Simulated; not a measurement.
# BaS: the cost of one run

Computed with an electronic-structure code (DFT PBE, scalar-relativistic, plane waves, PAW, unless a step's input says otherwise).

### Step 1. The structure to begin with

The structure is hexagonal, space group P6_3/mmc (No. 194). The conventional cell has a = 3.819 Å, b = 3.819 Å, c = 6.654 Å, α = 90.00°, β = 90.00°, γ = 120.00°. Ba (site symmetry -6m2) has 6 O at 2.76 Å as nearest neighbours. O (site symmetry -3m) has 6 Ba at 2.76 Å as nearest neighbours.

As a file:

```xyz
4
Lattice="3.8186 0.0000 0.0000 -1.9093 3.3070 0.0000 0.0000 0.0000 6.6542" Properties=species:S:1:pos:R:3 pbc="T T T"
Ba    0.0000    2.2047    1.6635
Ba    1.9093    1.1023    4.9906
O     0.0000    0.0000    3.3271
O     0.0000    0.0000    0.0000
```

The structure comes from the Materials Project (structure only).

### Step 2. One element swapped, cell strained: O → S, first probe

What differs from the listed cell: S takes all sites of O, and lengths are scaled by 1.083 as a first guess of the size; strain xx, yy, zz, yz, xz, xy = +1.6, +1.6, +1.6, +0.0, +0.0, +0.0 %.

input.yaml

```yaml
crystal:
  lattice:
    - [4.2028538149, 0.0, 0.0]
    - [-2.1014269074, 3.6397781721, 0.0]
    - [0.0, 0.0, 7.3237263365]
  atoms:
    - { symbol: Ba, position: [0.33333333, 0.66666667, 0.25] }
    - { symbol: Ba, position: [0.66666667, 0.33333333, 0.75] }
    - { symbol: S, position: [0.0, 0.0, 0.5] }
    - { symbol: S, position: [0.0, 0.0, 0.0] }
basis:
  ecutwfc: 420
kpoints:
  mp_grid: { grid: [6, 6, 4] }
hamiltonian:
  xc: pbe
scf:
  occupations: { method: gaussian, width: 0.1 }
output:
  forces: true
  stress: true
  eigenvalues: true
```

Q: Estimate wall time and peak memory on 1 thread of an x86-64 CPU, shared host.

About 3.3 s, with a peak of 0.42 GiB.
